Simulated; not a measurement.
**SiB2: from a guess to a relaxed structure**

The task: take a trial cell of SiB2 to zero force and stress.

Program: an electronic-structure code. Level of theory: DFT PBE, scalar-relativistic, plane waves, PAW. These are calculated values, not measurements.

### Step 1. The system as given

Symmetry: Fddd, No. 70, orthorhombic system. The conventional cell has a = 4.002 Å, b = 6.934 Å, c = 7.357 Å, α = 90.00°, β = 90.00°, γ = 90.00°. Around Si (site symmetry 222) lie 10 B at 2.17 to 2.32 Å. B (site symmetry 2) is surrounded by 5 Si at 2.17 to 2.32 Å and 5 B at 2.18 to 2.35 Å.

As a file:

```xyz
6
Lattice="0.0000 3.4669 3.6786 2.0011 0.0000 3.6786 2.0011 3.4669 0.0000" Properties=species:S:1:pos:R:3 pbc="T T T"
Si    2.0011    3.4669    3.6786
Si    3.0016    5.2004    5.5180
B     2.0011    5.7611    3.6786
B     2.0011    1.1727    3.6786
B     1.0005    2.9062    1.8393
B     1.0005    0.5607    1.8393
```

A structure generator made this guess: species swapped into a database cell of Ga2Ru (Fddd, No. 70), with B on the Ga sites and Si on the Ru sites. Its size is a rough estimate.

### Step 2. The guess as it stands, on a coarse mesh

The input, input.yaml:

```yaml
crystal:
  lattice:
    - [0.0, 3.46690721, 3.6786435]
    - [2.0010822, 0.0, 3.6786435]
    - [2.0010822, 3.46690721, 0.0]
  atoms:
    - { symbol: Si, position: [0.5, 0.5, 0.5] }
    - { symbol: Si, position: [0.75, 0.75, 0.75] }
    - { symbol: B, position: [0.83086586, 0.16913414, 0.83086586] }
    - { symbol: B, position: [0.16913414, 0.83086586, 0.16913414] }
    - { symbol: B, position: [0.41913414, 0.08086586, 0.41913414] }
    - { symbol: B, position: [0.08086586, 0.41913414, 0.08086586] }
basis:
  ecutwfc: 420
kpoints:
  mp_grid: { grid: [6, 6, 6] }
hamiltonian:
  xc: pbe
scf:
  occupations: { method: gaussian, width: 0.1 }
  lower_state_search: "off"
output:
  forces: true
  stress: true
  eigenvalues: true
```

Command:

```sh
$ dft run input.yaml --threads 1 --pin off --max-ram 2560MiB --backend cpu --events-out ev --progress --plain --runs-dir out
```

Standard output, cut to the lines that bear on the results:

```text
Warning: RAYON_NUM_THREADS=1 ignored (pool sized by the plan → 1); use --threads N
[...]
Pseudopotentials: kind: paw
Pseudopotential: Si, paw, valence charge 4, recommended cutoff 420 eV (normal), Si.paw
Pseudopotential: B, paw, valence charge 3, recommended cutoff 420 eV (normal), B.paw
Functional definition: PBE
[...]
Crystal: 6 atoms, lattice volume = 51.042 Å³
Basis set: ecut = 420 eV, 1001 PW (Γ), exchange–correlation on 72×60×54 points (8 copies of the dense FFT grid, shifted against one another)
Bands: 16, of which v1, the nominal top of the filled ones, is band 10 counted from 1 (9 counted from 0)
Symmetry: 8 space group operations
Space group: Fddd (ITA 70), of the structure as read, at distance tolerance 3.7e-5 Å
k-points: 46 of 216
[...]
SCF iter   1: F=—  HF=-1887.539415 eV  |F-HF|=—  |Δ(HF+E_count)|=         —  Δρ=4.43e-3  dr2=1.01e-2  ethr=1.77e-3  ⟨swp⟩=5.2  Hψ=4113  notcnv=0
[...]
SCF iter   6: F=-1887.536720 eV  HF=-1887.536720 eV  |F-HF|=7.79e-10  |Δ(HF+E_count)|=   4.38e-9  Δρ=1.56e-6  dr2=1.38e-9  ethr=1.12e-10  ⟨swp⟩=3.6  Hψ=2674  notcnv=0
[...]
SCF converged after 6 iterations
Free energy (F): -1887.536720 eV
[...]
E sigma→0 (E₀):  -1887.530624 eV
Entropy (-TS):   -0.012192 eV (-2.032 meV/atom)
Fermi energy:    12.601846 eV
[...]
--- Forces (eV/Å), atoms counted from 1 ---
  atom   1  Si    -0.00000000     0.00000000     0.00000000
  atom   2  Si     0.00000000     0.00000000     0.00000000
  atom   3  B      0.00000000     0.42606417     0.00000000
  atom   4  B      0.00000000    -0.42606417     0.00000000
  atom   5  B      0.00000000    -0.42606417     0.00000000
  atom   6  B      0.00000000     0.42606417     0.00000000
[...]
--- Stress (GPa, compression-positive) ---
        4.362580       0.000000       0.000000
        0.000000      -1.859489       0.000000
        0.000000       0.000000      -6.084133
  P = ⅓ Tr σ = -1.1937 GPa (-11.937 kbar)
--- Band table (eV; the first three rows and the last of 46) ---
  k-point 0: bands = ["-4.1689", "4.4787", "6.1649", "6.6931", "7.0382", "7.4777", "7.9221", "8.1828", "8.1884", "9.5850", "9.8667", "10.0653", "10.7374", "14.8823", "16.2811", "16.8500"]
[...]
```

Run time: 2 s. Hardware: 1 thread of Arm Neoverse V2, shared host; peak memory 0.31 GiB.

Read-out: pressure -1.2 GPa, largest force 0.43 eV/Å, gap on this mesh none (metal). A cheap, loose relaxation comes first.

### Step 3. Rough relaxation on the coarse mesh

input.yaml, as its differences from that of step 2:

```diff
@@ -25 +25,6 @@
   eigenvalues: true
+relax:
+  adjacent_minimum: "off"
+  f_tol: 0.04
+  max_steps: 70
+  cell: { stress_tol: 0.4 }
```

Command:

```sh
$ dft run input.yaml --threads 1 --pin off --max-ram 2560MiB --backend cpu --events-out ev --progress --plain --runs-dir out
```

Standard output:

```text
Warning: RAYON_NUM_THREADS=1 ignored (pool sized by the plan → 1); use --threads N
Engine: dft, aarch64-unknown-linux-gnu
Pseudopotentials: kind: paw
Pseudopotential: Si, paw, valence charge 4, recommended cutoff 420 eV (normal), Si.paw
Pseudopotential: B, paw, valence charge 3, recommended cutoff 420 eV (normal), B.paw
Functional definition: PBE
  parameter kappa = 0.804
  parameter beta = 0.06672455060314922
  exchange = pbe_x(kappa = kappa, mu = beta*pi^2/3)
  correlation = pbe_c(beta = beta)
Crystal: 6 atoms, lattice volume = 51.042 Å³
Basis set: ecut = 420 eV, 1001 PW (Γ), exchange–correlation on 72×60×54 points (8 copies of the dense FFT grid, shifted against one another)
Bands: 16, of which v1, the nominal top of the filled ones, is band 10 counted from 1 (9 counted from 0)
Symmetry: 8 space group operations
Space group: Fddd (ITA 70), of the structure as read, at distance tolerance 3.7e-5 Å
k-points: 46 of 216
Non-local potential: Si, projectors of the file, l = 0: 2, l = 1: 2, l = 2: 2
Non-local potential: B, projectors of the file, l = 0: 2, l = 1: 2, l = 2: 1
PAW form: soft (Blöchl's): semilocal exchange-correlation on the pseudo side does not see the compensation charge
PAW one-centre angular grid: Si, 110 points (default); XC on 64 Gauss nodes
PAW one-centre angular grid: B, 110 points (default); XC on 64 Gauss nodes
Initial density: superposition of atomic densities (neutral atoms: chi_scale 0, normalization atom), corrected by the library's trained network
Initial wavefunctions: pseudopotential atomic-orbital guess
Functional: x = pbe(κ = 0.804, μ = 0.2195149727645171), c = pbe(β = 0.06672455060314922)
SCF iter   1: F=—  HF=-1887.539415 eV  |F-HF|=—  |Δ(HF+E_count)|=         —  Δρ=4.43e-3  dr2=1.01e-2  ethr=1.77e-3  ⟨swp⟩=5.2  Hψ=4113  notcnv=0
preconditioner: auto → Kerker (q_TF=auto, 2.334 Å⁻¹)  [metal: Δε(μ)=0.029 eV  Ē_g=9.631 eV  σ=0.100 eV  W_gap=0.16  n_scr=12 (ndim 8)  ℏωp=23.2 eV  f_vac=0.000  D(μ)=2.37/eV (n_scr^D=16)]
SCF iter   2: F=—  HF=-1887.537681 eV  |F-HF|=—  |Δ(HF+E_count)|=   1.73e-3  Δρ=2.61e-3  dr2=3.52e-3  ethr=5.04e-5  ⟨swp⟩=1.0  Hψ=1104  notcnv=0
SCF iter   3: F=—  HF=-1887.536726 eV  |F-HF|=—  |Δ(HF+E_count)|=   9.55e-4  Δρ=2.18e-4  dr2=1.75e-5  ethr=1.76e-5  ⟨swp⟩=2.6  Hψ=1105  notcnv=0
SCF iter   4: F=—  HF=-1887.536721 eV  |F-HF|=—  |Δ(HF+E_count)|=   5.47e-6  Δρ=5.77e-5  dr2=1.41e-6  ethr=8.74e-8  ⟨swp⟩=2.6  Hψ=1171  notcnv=0
iter 5 did not close the SCF: its close was put off for the readings that it lacked (scf_convergence_deferred on its scf_iter line)
SCF iter   5: F=-1887.536720 eV  HF=-1887.536720 eV  |F-HF|=8.03e-9  |Δ(HF+E_count)|=   2.57e-7  Δρ=7.31e-6  dr2=2.23e-8  ethr=7.06e-9  ⟨swp⟩=2.0  Hψ=1112  notcnv=0
SCF iter   6: F=-1887.536720 eV  HF=-1887.536720 eV  |F-HF|=7.80e-10  |Δ(HF+E_count)|=   4.35e-9  Δρ=1.56e-6  dr2=1.38e-9  ethr=1.12e-10  ⟨swp⟩=3.5  Hψ=2673  notcnv=0
SCF 1 converged in 6 iterations: F = -1887.536720 eV  dr2 = 1.38e-9
relax step   1: F+E_penalty+E_count = -1887.53672034 eV  Δ(F+E_penalty+E_count) = +0.000e0 eV  max|allowed force component| = 4.261e-1 eV/Å  Δτ_max = 0.0000 Å  P = -1.194 GPa  Ω = 51.042 Å³  (6 SCF iters, dr2 threshold 1.00e-7 eV, accepted)
Crystal: 6 atoms, lattice volume = 50.734 Å³
Basis set: ecut = 420 eV, 977 PW (Γ), exchange–correlation on 72×60×54 points (8 copies of the dense FFT grid, shifted against one another)
Initial density: handed on by an earlier stage of this run
Initial wavefunctions: those handed on with the density
iter 1 solved again at ethr=2.91e-5 eV; its pass at ethr=3.10e-3 eV (dr2=5.82e-3 eV) is discarded
SCF iter   1: F=—  HF=-1887.635838 eV  |F-HF|=—  |Δ(HF+E_count)|=         —  Δρ=3.21e-3  dr2=5.82e-3  ethr=2.91e-5  ⟨swp⟩=1.1  Hψ=4962  notcnv=0
preconditioner: auto → Kerker (q_TF=auto, 2.336 Å⁻¹)  [metal: Δε(μ)=0.041 eV  Ē_g=9.689 eV  σ=0.100 eV  W_gap=0.22  n_scr=12 (ndim 8)  ℏωp=23.3 eV  f_vac=0.000  D(μ)=1.89/eV (n_scr^D=16)]
SCF iter   2: F=—  HF=-1887.634551 eV  |F-HF|=—  |Δ(HF+E_count)|=   1.29e-3  Δρ=1.85e-3  dr2=1.90e-3  ethr=2.91e-5  ⟨swp⟩=1.0  Hψ=736  notcnv=0
SCF iter   3: F=—  HF=-1887.633917 eV  |F-HF|=—  |Δ(HF+E_count)|=   6.35e-4  Δρ=1.54e-4  dr2=8.18e-6  ethr=9.48e-6  ⟨swp⟩=2.6  Hψ=1191  notcnv=0
SCF iter   4: F=—  HF=-1887.633918 eV  |F-HF|=—  |Δ(HF+E_count)|=   1.42e-6  Δρ=2.13e-5  dr2=1.21e-7  ethr=3.00e-9  ⟨swp⟩=6.2  Hψ=3714  notcnv=0
SCF iter   5: F=-1887.633918 eV  HF=-1887.633918 eV  |F-HF|=8.91e-11  |Δ(HF+E_count)|=   4.73e-9  Δρ=1.83e-6  dr2=1.00e-9  ethr=6.06e-10  ⟨swp⟩=2.0  Hψ=2232  notcnv=0
SCF 2 converged in 5 iterations: F = -1887.633918 eV  dr2 = 1.00e-9
relax step   2: F+E_penalty+E_count = -1887.63391820 eV  Δ(F+E_penalty+E_count) = -9.720e-2 eV  max|allowed force component| = 5.601e-1 eV/Å  Δτ_max = 0.0271 Å  P = -0.742 GPa  Ω = 50.734 Å³  energy of the carried Pulay correction = +3.496e-4 eV  (5 SCF iters, dr2 threshold 6.00e-7 eV, accepted)
Crystal: 6 atoms, lattice volume = 50.500 Å³
Basis set: ecut = 420 eV, 985 PW (Γ), exchange–correlation on 72×60×54 points (8 copies of the dense FFT grid, shifted against one another)
iter 1 solved again at ethr=4.39e-5 eV; its pass at ethr=3.10e-3 eV (dr2=8.78e-3 eV) is discarded
SCF iter   1: F=—  HF=-1887.739405 eV  |F-HF|=—  |Δ(HF+E_count)|=         —  Δρ=3.64e-3  dr2=8.94e-3  ethr=4.39e-5  ⟨swp⟩=1.0  Hψ=4992  notcnv=0
preconditioner: auto → Kerker (q_TF=auto, 2.338 Å⁻¹)  [metal: Δε(μ)=0.077 eV  Ē_g=9.730 eV  σ=0.100 eV  W_gap=0.41  n_scr=12 (ndim 8)  ℏωp=23.4 eV  f_vac=0.000  D(μ)=0.92/eV (n_scr^D=2)]
SCF iter   2: F=—  HF=-1887.737321 eV  |F-HF|=—  |Δ(HF+E_count)|=   2.08e-3  Δρ=2.06e-3  dr2=2.82e-3  ethr=4.39e-5  ⟨swp⟩=1.0  Hψ=736  notcnv=0
SCF iter   3: F=—  HF=-1887.736326 eV  |F-HF|=—  |Δ(HF+E_count)|=   9.95e-4  Δρ=1.83e-4  dr2=1.21e-5  ethr=1.41e-5  ⟨swp⟩=2.7  Hψ=1182  notcnv=0
SCF iter   4: F=—  HF=-1887.736323 eV  |F-HF|=—  |Δ(HF+E_count)|=   2.98e-6  Δρ=2.70e-5  dr2=1.96e-7  ethr=3.00e-9  ⟨swp⟩=6.6  Hψ=3783  notcnv=0
SCF iter   5: F=-1887.736323 eV  HF=-1887.736323 eV  |F-HF|=5.55e-11  |Δ(HF+E_count)|=  4.70e-10  Δρ=2.29e-6  dr2=1.64e-9  ethr=9.82e-10  ⟨swp⟩=2.0  Hψ=2197  notcnv=0
SCF 3 converged in 5 iterations: F = -1887.736323 eV  dr2 = 1.64e-9
relax step   3: F+E_penalty+E_count = -1887.73632295 eV  Δ(F+E_penalty+E_count) = -1.024e-1 eV  max|allowed force component| = 6.769e-1 eV/Å  Δτ_max = 0.0311 Å  P = -0.217 GPa  Ω = 50.500 Å³  energy of the carried Pulay correction = +6.169e-4 eV  (5 SCF iters, dr2 threshold 6.00e-7 eV, accepted)
[... from here on, the SCF cycles and remarks between the steps are left out ...]
relax step   4: F+E_penalty+E_count = -1888.27063185 eV  Δ(F+E_penalty+E_count) = -5.343e-1 eV  max|allowed force component| = 4.121e-1 eV/Å  Δτ_max = 0.1621 Å  P = +8.846 GPa  Ω = 49.388 Å³  energy of the carried Pulay correction = +1.904e-3 eV  (6 SCF iters, dr2 threshold 6.00e-7 eV, accepted)
relax step   5: F+E_penalty+E_count = -1888.36531404 eV  Δ(F+E_penalty+E_count) = -9.468e-2 eV  max|allowed force component| = 1.483e0 eV/Å  Δτ_max = 0.1100 Å  P = +15.902 GPa  Ω = 50.011 Å³  energy of the carried Pulay correction = +1.179e-3 eV  (6 SCF iters, dr2 threshold 6.00e-7 eV, accepted)
relax step   6: F+E_penalty+E_count = -1889.01170816 eV  Δ(F+E_penalty+E_count) = -6.464e-1 eV  max|allowed force component| = 1.204e-1 eV/Å  Δτ_max = 0.0026 Å  P = +4.100 GPa  Ω = 52.609 Å³  energy of the carried Pulay correction = -1.749e-3 eV  (5 SCF iters, dr2 threshold 6.00e-7 eV, accepted)
relax step   7: F+E_penalty+E_count = -1889.80529474 eV  Δ(F+E_penalty+E_count) = -7.936e-1 eV  max|allowed force component| = 1.955e-1 eV/Å  Δτ_max = 0.0314 Å  P = +1.681 GPa  Ω = 53.807 Å³  energy of the carried Pulay correction = -3.051e-3 eV  (5 SCF iters, dr2 threshold 6.00e-7 eV, accepted)
relax step   8: F+E_penalty+E_count = -1890.43672500 eV  Δ(F+E_penalty+E_count) = -6.314e-1 eV  max|allowed force component| = 1.363e-1 eV/Å  Δτ_max = 0.0308 Å  P = +0.552 GPa  Ω = 54.555 Å³  energy of the carried Pulay correction = -3.849e-3 eV  (5 SCF iters, dr2 threshold 6.00e-7 eV, accepted)
relax step   9: F+E_penalty+E_count = -1890.86939860 eV  Δ(F+E_penalty+E_count) = -4.327e-1 eV  max|allowed force component| = 4.023e-1 eV/Å  Δτ_max = 0.0187 Å  P = +1.032 GPa  Ω = 54.253 Å³  energy of the carried Pulay correction = -3.528e-3 eV  (5 SCF iters, dr2 threshold 6.00e-7 eV, accepted)
relax step  10: F+E_penalty+E_count = -1891.08370926 eV  Δ(F+E_penalty+E_count) = -2.143e-1 eV  max|allowed force component| = 1.987e-1 eV/Å  Δτ_max = 0.0378 Å  P = +0.348 GPa  Ω = 54.265 Å³  energy of the carried Pulay correction = -3.540e-3 eV  (5 SCF iters, dr2 threshold 6.00e-7 eV, accepted)
relax step  11: F+E_penalty+E_count = -1891.10583582 eV  Δ(F+E_penalty+E_count) = -2.213e-2 eV  max|allowed force component| = 4.535e-3 eV/Å  Δτ_max = 0.0230 Å  P = +0.724 GPa  Ω = 54.241 Å³  energy of the carried Pulay correction = -3.515e-3 eV  (6 SCF iters, dr2 threshold 6.00e-7 eV, accepted)
relax step  12: F+E_penalty+E_count = -1891.11032272 eV  Δ(F+E_penalty+E_count) = -4.487e-3 eV  max|allowed force component| = 3.223e-2 eV/Å  Δτ_max = 0.0014 Å  P = -0.265 GPa  Ω = 54.466 Å³  energy of the carried Pulay correction = -3.754e-3 eV  (6 SCF iters, dr2 threshold 6.00e-7 eV, accepted)
relax step  13: F+E_penalty+E_count = -1891.11055897 eV  Δ(F+E_penalty+E_count) = -2.362e-4 eV  max|allowed force component| = 2.923e-3 eV/Å  Δτ_max = 0.0008 Å  P = +0.007 GPa  Ω = 54.397 Å³  energy of the carried Pulay correction = -3.681e-3 eV  (6 SCF iters, dr2 threshold 6.00e-7 eV, accepted)
relax step  14: F+E_penalty+E_count = -1891.19471956 eV  Δ(F+E_penalty+E_count) = -8.416e-2 eV  max|allowed force component| = 4.581e-2 eV/Å  Δτ_max = 0.0000 Å  P = +1.130 GPa  Ω = 54.397 Å³  stress off target by 2.49e0 GPa  SCF on the basis re-selected at this cell (its energy is not comparable with the rows above)  (6 SCF iters)
relax step  15: F+E_penalty+E_count = -1891.19744348 eV  Δ(F+E_penalty+E_count) = -2.724e-3 eV  max|allowed force component| = 1.845e-2 eV/Å  Δτ_max = 0.0022 Å  P = +0.130 GPa  Ω = 54.709 Å³  energy of the carried Pulay correction = -4.269e-4 eV  (6 SCF iters, dr2 threshold 6.00e-7 eV, accepted)
iter 1 solved again at ethr=7.45e-8 eV; its pass at ethr=3.10e-3 eV (dr2=1.49e-5 eV) is discarded
SCF iter   1: F=—  HF=-1891.197924 eV  |F-HF|=—  |Δ(HF+E_count)|=         —  Δρ=2.75e-5  dr2=3.82e-8  ethr=7.45e-8  ⟨swp⟩=3.0  Hψ=6269  notcnv=0
preconditioner: auto → none  [insulator: Δε(μ)=0.171 eV  Ē_g=9.760 eV  σ=0.100 eV  W_gap=0.74  n_scr=12 (ndim 8)  ℏωp=22.5 eV  f_vac=0.000  D(μ)=0.72/eV (n_scr^D=2)  ε∞_Penn≈6.3]
SCF iter   2: F=—  HF=-1891.197915 eV  |F-HF|=—  |Δ(HF+E_count)|=   8.91e-6  Δρ=1.41e-5  dr2=9.96e-9  ethr=1.91e-10  ⟨swp⟩=2.3  Hψ=1169  notcnv=0
iter 3 did not close the SCF: its close was put off for the readings that it lacked (scf_convergence_deferred on its scf_iter line)
SCF iter   3: F=-1891.197915 eV  HF=-1891.197915 eV  |F-HF|=1.77e-11  |Δ(HF+E_count)|=   7.62e-8  Δρ=3.33e-7  dr2=5.00e-11  ethr=4.98e-11  ⟨swp⟩=2.0  Hψ=1185  notcnv=0
iter 4 did not close the SCF: its close was put off for the readings that it lacked (scf_convergence_deferred on its scf_iter line)
SCF iter   4: F=-1891.197915 eV  HF=-1891.197915 eV  |F-HF|=4.55e-13  |Δ(HF+E_count)|=  9.09e-13  Δρ=8.57e-8  dr2=1.77e-12  ethr=1.00e-12  ⟨swp⟩=1.0  Hψ=736  notcnv=0
iter 5 did not close the SCF: its close was put off for the readings that it lacked (scf_convergence_deferred on its scf_iter line)
SCF iter   5: F=-1891.197915 eV  HF=-1891.197915 eV  |F-HF|=4.55e-13  |Δ(HF+E_count)|=    0.00e0  Δρ=9.90e-9  dr2=5.66e-14  ethr=1.00e-12  ⟨swp⟩=1.0  Hψ=736  notcnv=0
iter 6 did not close the SCF: its close was put off for the readings that it lacked (scf_convergence_deferred on its scf_iter line)
SCF iter   6: F=-1891.197915 eV  HF=-1891.197915 eV  |F-HF|=4.55e-13  |Δ(HF+E_count)|=  4.55e-13  Δρ=2.18e-9  dr2=2.29e-15  ethr=1.00e-12  ⟨swp⟩=1.0  Hψ=736  notcnv=0
SCF iter   7: F=-1891.197915 eV  HF=-1891.197915 eV  |F-HF|=4.55e-13  |Δ(HF+E_count)|=  2.27e-13  Δρ=4.75e-10  dr2=1.28e-16  ethr=1.00e-12  ⟨swp⟩=1.6  Hψ=2073  notcnv=0
SCF 16 converged in 7 iterations: F = -1891.197915 eV  dr2 = 1.28e-16
relax step  16: F+E_penalty+E_count = -1891.19791546 eV  Δ(F+E_penalty+E_count) = -4.720e-4 eV  max|allowed force component| = 1.828e-2 eV/Å  Δτ_max = 0.0000 Å  P = +0.132 GPa  Ω = 54.709 Å³  stress off target by 3.11e-1 GPa  SCF on the basis re-selected at this cell (its energy is not comparable with the rows above)  (7 SCF iters)
basis re-selected at this cell: Δ(F+E_penalty+E_count) = -4.720e-4 eV, ΔP = +0.002 GPa vs the last step (what re-selecting the basis moved, of the pressure what is left beyond the Pulay correction that the steps carried, after the strain that the cell walked since its last selection, with what the two solves' SCF thresholds leave and, on support functions, any second-order correction that the steps lacked; it is no measure of the basis error at this ecutwfc). This SCF's stress stands 3.11e-1 GPa from its target on what of the cell is left free (relax.cell.stress_tol is 4.00e-1 GPa) and its largest allowed force component is 1.83e-2 eV/Å (relax.f_tol is 4.00e-2 eV/Å): within both
SCF converged after 7 iterations
Free energy (F): -1891.197915 eV
Harris-Foulkes:  -1891.197915 eV  (|F-HF|=4.55e-13)
Internal energy: -1891.194306 eV  (E = F + TS)
E sigma→0 (E₀):  -1891.196111 eV
Entropy (-TS):   -0.003609 eV (-0.602 meV/atom)
Fermi energy:    11.066837 eV
--- Per-component energies (eV) ---
  E_band       = 96.147362
  E_kinetic    = 275.608511
  E_local      = -51.331097  (includes V_loc(G=0)·N_el)
  E_nonlocal   = 97.759055
  E_hartree    = 18.608587
  E_xc         = -240.687270
  E_vxc        = -248.599625  (∫ρ·V_xc dr)
  E_paw        = -1338.682370  (= ΣΔE_a)
  E_vpaw       = -14.506658  (= ΣTr[D̂ρ^β])
  E_aug_tail   = 0.000002  (compensation charges beyond the density's cutoff)
  E_ewald      = -652.469725
  E_smearing   = -0.003609  (= −TS)
  E_closure    = 0.000000  (closes the sum)
  Σ components = -1891.197915   (vs F -1891.197915, Δ=0.00e0)
--- Forces (eV/Å), atoms counted from 1 ---
  atom   1  Si     0.00000000     0.00000000     0.00000000
  atom   2  Si     0.00000000     0.00000000     0.00000000
  atom   3  B      0.00000000    -0.01828247     0.00000000
  atom   4  B      0.00000000     0.01828247     0.00000000
  atom   5  B      0.00000000     0.01828247     0.00000000
  atom   6  B      0.00000000    -0.01828247     0.00000000
  max |Σ_I F_I| component: 0.00e0 eV/Å
--- Stress (GPa, compression-positive) ---
        0.311477       0.000000       0.000000
        0.000000      -0.031623       0.000000
        0.000000       0.000000       0.115559
  P = ⅓ Tr σ = 0.1318 GPa (1.318 kbar)
--- Band table (eV; the first three rows and the last of 46) ---
  k-point 0: bands = ["-4.5209", "2.2771", "2.3368", "5.4884", "6.0213", "6.2675", "7.1551", "8.0455", "8.1948", "9.1349", "9.8758", "10.4358", "14.7322", "15.0185", "15.3682", "17.2787"]
  k-point 1: bands = ["-4.1802", "1.5201", "3.5665", "3.7001", "4.7594", "5.8543", "7.0867", "8.5957", "9.2442", "9.4375", "11.1798", "11.8406", "14.0823", "14.5353", "15.9138", "16.9083"]
  k-point 2: bands = ["-3.1637", "0.7493", "1.4908", "3.0093", "5.3866", "5.8502", "7.4617", "8.5701", "9.4202", "10.8516", "11.8164", "12.5874", "13.8089", "14.5609", "15.5368", "16.7043"]
  k-point 45: bands = ["-0.4664", "-0.4664", "3.0036", "3.0036", "3.8448", "3.8448", "6.4479", "6.4479", "6.4718", "6.4718", "15.9204", "15.9204", "16.8893", "16.8893", "18.2316", "18.2316"]
--- Relaxed structure (14 steps of the walk, 14 accepted, 2 SCFs on fresh bases) ---
  F+E_penalty+E_count = -1891.19791546 eV   max|allowed force component| = 1.828e-2 eV/Å   (the final SCF, on the basis selected at the relaxed cell)
  cell:  # Å, volume = 54.7094 Å³
    - [0.0, 4.291475032059009, 2.8009811041873]
    - [2.2757010812477674, 0.0, 2.8009811041873]
    - [2.2757010812477674, 4.291475032059009, 0.0]
  atoms:
    - { symbol: Si, position: [0.5, 0.5, 0.5] }
    - { symbol: Si, position: [0.7500000000000001, 0.7499999999999999, 0.75] }
    - { symbol: B, position: [0.8987784001307745, 0.10122159986922552, 0.8987784001307744] }
    - { symbol: B, position: [0.10122159986922552, 0.8987784001307745, 0.10122159986922552] }
    - { symbol: B, position: [0.35122159986922563, 0.14877840013077437, 0.35122159986922563] }
    - { symbol: B, position: [0.14877840013077445, 0.3512215998692255, 0.14877840013077448] }
```

Run time: 36 s. Hardware: 1 thread of Arm Neoverse V2, shared host; peak memory 0.35 GiB.

Step by step:

```csv
step,E - E(step 1) (eV/cell),largest force component (eV/Å),pressure (GPa),volume (Å³)
1,0.0000,0.4261,-1.19,51.04
2,-0.0972,0.5601,-0.74,50.73
3,-0.1996,0.6769,-0.22,50.50
4,-0.7339,0.4121,8.85,49.39
5,-0.8286,1.4834,15.90,50.01
6,-1.4750,0.1204,4.10,52.61
7,-2.2686,0.1955,1.68,53.81
8,-2.9000,0.1363,0.55,54.56
9,-3.3327,0.4023,1.03,54.25
10,-3.5470,0.1987,0.35,54.26
11,-3.5691,0.0045,0.72,54.24
12,-3.5736,0.0322,-0.27,54.47
13,-3.5738,0.0029,0.01,54.40
14,-3.6580,0.0458,1.13,54.40
15,-3.6607,0.0185,0.13,54.71
16,-3.6612,0.0183,0.13,54.71
```

Step 1 is the start. Steps 14, 16 each repeat the geometry before them on a plane-wave basis chosen anew, so the energy can jump there without any move.

Lengths and angles in the start's conventional setting:

|  | before | after | change |
| --- | --- | --- | --- |
| a (Å) | 4.002 | 4.551 | +13.7 % |
| b (Å) | 6.934 | 8.583 | +23.8 % |
| c (Å) | 7.357 | 5.602 | -23.9 % |
| volume (Å³/atom) | 8.51 | 9.12 | +7.2 % |
| shortest distance (Å) | 2.168 | 1.738 | -19.8 % |
| space group (0.01 Å) | Fddd | Fddd | same |

The run keeps the 8 symmetry operations of the start, so it could not have lowered the symmetry.

(Continued in part 2 of 2.)
